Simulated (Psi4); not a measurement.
# InH3Cl− ([InClH3]-) at MP2/def2-TZVPD (density fitting, core potential, density fitting for correlation, sweep point 4)

Aim: the vertical singlet–triplet gap of InH3Cl− ([InClH3]-) at MP2/def2-TZVPD (density fitting, core potential, density fitting for correlation, sweep point 4), from 2 runs. 

The calculation is run with Psi4 1.11.

**1. The structure to begin with**

The species is InH3Cl− (5 atoms), meant as a singlet with charge -1. SMILES: `[H][In-]([H])([H])[Cl]`. The shape comes from GFN2-xTB, which is rough for such elements, and wasn't checked as a minimum.

Bond lengths: In1–Cl2 2.339 Å, In1–H3 1.697 Å, In1–H4 1.696 Å, In1–H5 1.697 Å. Angles: Cl2–In1–H3 106.6°, Cl2–In1–H4 106.7°, Cl2–In1–H5 106.7°, H3–In1–H4 111.9°, H3–In1–H5 112.2°, H4–In1–H5 112.2°.

**2. A single-point energy at MP2/def2-TZVPD (density fitting, core potential, density fitting for correlation, sweep point 4)**

job.in

```
memory 1.6 GB

molecule m {
  -1 1
  In    -0.002150     0.000620    -0.175700
  Cl     0.012800    -0.020350     2.163640
  H      1.620790     0.013380    -0.670930
  H     -0.818090     1.410990    -0.645940
  H     -0.813350    -1.404640    -0.671060
  symmetry c1
}

set {
  basis           def2-TZVPD
  puream          true
  scf_type        df
  num_frozen_docc 9
}

energy('mp2')
print_variables()
```

Command:

```
psi4 -n 1 job.in job.out
```

job.out (excerpt; [...] marks lines left out):

```text
[...]
    !!!  WARNING: ECP capability is in beta. Please check occupations closely.  !!!
[...]
  Running in c1 symmetry.
[...]
  Nuclear repulsion =  109.245162222774425
[...]
  Multiplicity = 1
[...]
  Nalpha       = 21
  Nbeta        = 21
[...]
    Number of basis functions: 129
[...]
   @DF-RHF iter   1:  -650.41654030526161   -1.19908e+00   3.69859e-03 ADIIS/DIIS
[...]
   @DF-RHF iter  11:  -650.52838138473101   -1.70530e-12   2.71012e-09 DIIS
[...]
    Orbital Energies [Eh]
    ---------------------
    Doubly Occupied:
       1A   -104.602642     2A    -10.332518     3A     -7.799237
       4A     -7.798532     5A     -7.798532     6A     -5.167713
       7A     -3.425930     8A     -3.422680     9A     -3.422664
      10A     -0.879136    11A     -0.817052    12A     -0.817000
      13A     -0.807103    14A     -0.807067    15A     -0.797236
      16A     -0.395059    17A     -0.267804    18A     -0.267728
      19A     -0.260294    20A     -0.201827    21A     -0.201434
[...]
  @DF-RHF Final Energy:  -650.52838138473101
   => Energetics <=
    Nuclear Repulsion Energy =            109.2451622227744252
    One-Electron Energy =               -1198.9687145806531134
    Two-Electron Energy =                 439.1951709731475830
    Total Energy =                       -650.5283813847310057
[...]
 Multipole Moments:
 ------------------------------------------------------------------------------------
     Multipole            Electronic (a.u.)      Nuclear  (a.u.)        Total (a.u.)
 ------------------------------------------------------------------------------------
 L = 1.  Multiply by 2.5417464519 to convert [e a0] to [Debye]
 Dipole X            :         -0.2164895            0.2095658           -0.0069238
 Dipole Y            :          0.2782067           -0.2774338            0.0007728
 Dipole Z            :        -32.1202255           31.6841329           -0.4360925
 Magnitude           :                                                    0.4361482
[...]
```

Run time: 3.6 s. Hardware: 1 thread of Intel Xeon Platinum 8375C at 2.90GHz (Ice Lake), shared host; peak memory 0.26 GiB.

**3. The triplet**

calc.dat

```
memory 1.6 GB

molecule {
  -1 3
  In    -0.002150     0.000620    -0.175700
  Cl     0.012800    -0.020350     2.163640
  H      1.620790     0.013380    -0.670930
  H     -0.818090     1.410990    -0.645940
  H     -0.813350    -1.404640    -0.671060
  symmetry c1
}

set basis def2-TZVPD
set reference uhf
set puream true
set scf_type df
set num_frozen_docc 9
set maxiter 150

result, w = energy("mp2", return_wfn=True)
```

Command:

```
psi4 -i calc.dat -o calc.out -n 1
```

calc.out (excerpt; [...] marks lines left out):

```text
[...]
    !!!  WARNING: ECP capability is in beta. Please check occupations closely.  !!!
[...]
  Running in c1 symmetry.
[...]
  Nuclear repulsion =  109.245162222774425
[...]
  Multiplicity = 3
[...]
  Nalpha       = 22
  Nbeta        = 20
[...]
    Number of basis functions: 129
[...]
   @DF-UHF iter   1:  -650.12094806121934   -9.03484e-01   4.07589e-03 ADIIS/DIIS
[...]
   @DF-UHF iter  25:  -650.33691785477981   -2.54659e-11   6.31301e-09 DIIS
[...]
   @S^2 Observed:                2.012351839E+00
[...]
    Orbital Energies [Eh]
    ---------------------
    Alpha Occupied:
       1A   -104.670431     2A    -10.399701     3A     -7.867017
       4A     -7.865955     5A     -7.865349     6A     -5.279867
       7A     -3.543571     8A     -3.532930     9A     -3.529996
      10A     -0.963371    11A     -0.943024    12A     -0.925867
      13A     -0.919540    14A     -0.915208    15A     -0.889809
      16A     -0.567999    17A     -0.406977    18A     -0.335565
      19A     -0.334888    20A     -0.313106    21A     -0.281178
      22A      0.027917
    Alpha Virtual:
      23A      0.144465    24A      0.174919    25A      0.175075
[...]
  @DF-UHF Final Energy:  -650.33691785477981
   => Energetics <=
    Nuclear Repulsion Energy =            109.2451622227744252
    One-Electron Energy =               -1195.1205234248768647
    Two-Electron Energy =                 435.5384433473225272
    Total Energy =                       -650.3369178547798128
  UHF NO Occupations:
  HONO-2 :   20  A 1.9951522
  HONO-1 :   21  A 1.0000000
[...]
 Multipole Moments:
 ------------------------------------------------------------------------------------
     Multipole            Electronic (a.u.)      Nuclear  (a.u.)        Total (a.u.)
 ------------------------------------------------------------------------------------
 L = 1.  Multiply by 2.5417464519 to convert [e a0] to [Debye]
 Dipole X            :         -1.5862355            0.2095658           -1.3766697
 Dipole Y            :          0.2561570           -0.2774338           -0.0212768
 Dipole Z            :        -29.4052967           31.6841329            2.2788362
 Magnitude           :                                                    2.6624738
[...]
```

It took 4.5 s on 1 thread of Intel Xeon Platinum 8375C at 2.90GHz (Ice Lake), shared host; peak memory 0.26 GiB.

**4. What came out**

Level: MP2/def2-TZVPD (density fitting, core potential, density fitting for correlation, sweep point 4), 9 core orbitals frozen.

```
                                                           quantity          value
                                              singlet: total energy  -651.03829 Eh
                       singlet: HOMO energy (Hartree–Fock orbitals)       -5.48 eV
                       singlet: LUMO energy (Hartree–Fock orbitals)        4.41 eV
     singlet: HOMO–LUMO gap (to an unbound level, set by the basis)        9.89 eV
               singlet: correlation energy (9 core orbitals frozen)     -509.9 mEh
                                              triplet: total energy  -650.82911 Eh
triplet: HOMO energy (Hartree–Fock orbitals) (highest over α and β)        0.76 eV
 triplet: LUMO energy (Hartree–Fock orbitals) (lowest over α and β)        0.87 eV
               triplet: correlation energy (9 core orbitals frozen)     -492.2 mEh
                         triplet: ⟨S²⟩ of the reference determinant          2.012
                   vertical energy of the triplet above the singlet       5.692 eV
```

At this shape the triplet lies 5.69 eV (549 kJ/mol) above the singlet. For an anion a state so high probably lies above electron detachment. The HOMO (triplet) lies at positive energy, 0.76 eV: the electron is unbound at this level or held by a compact basis; values depend on the basis.
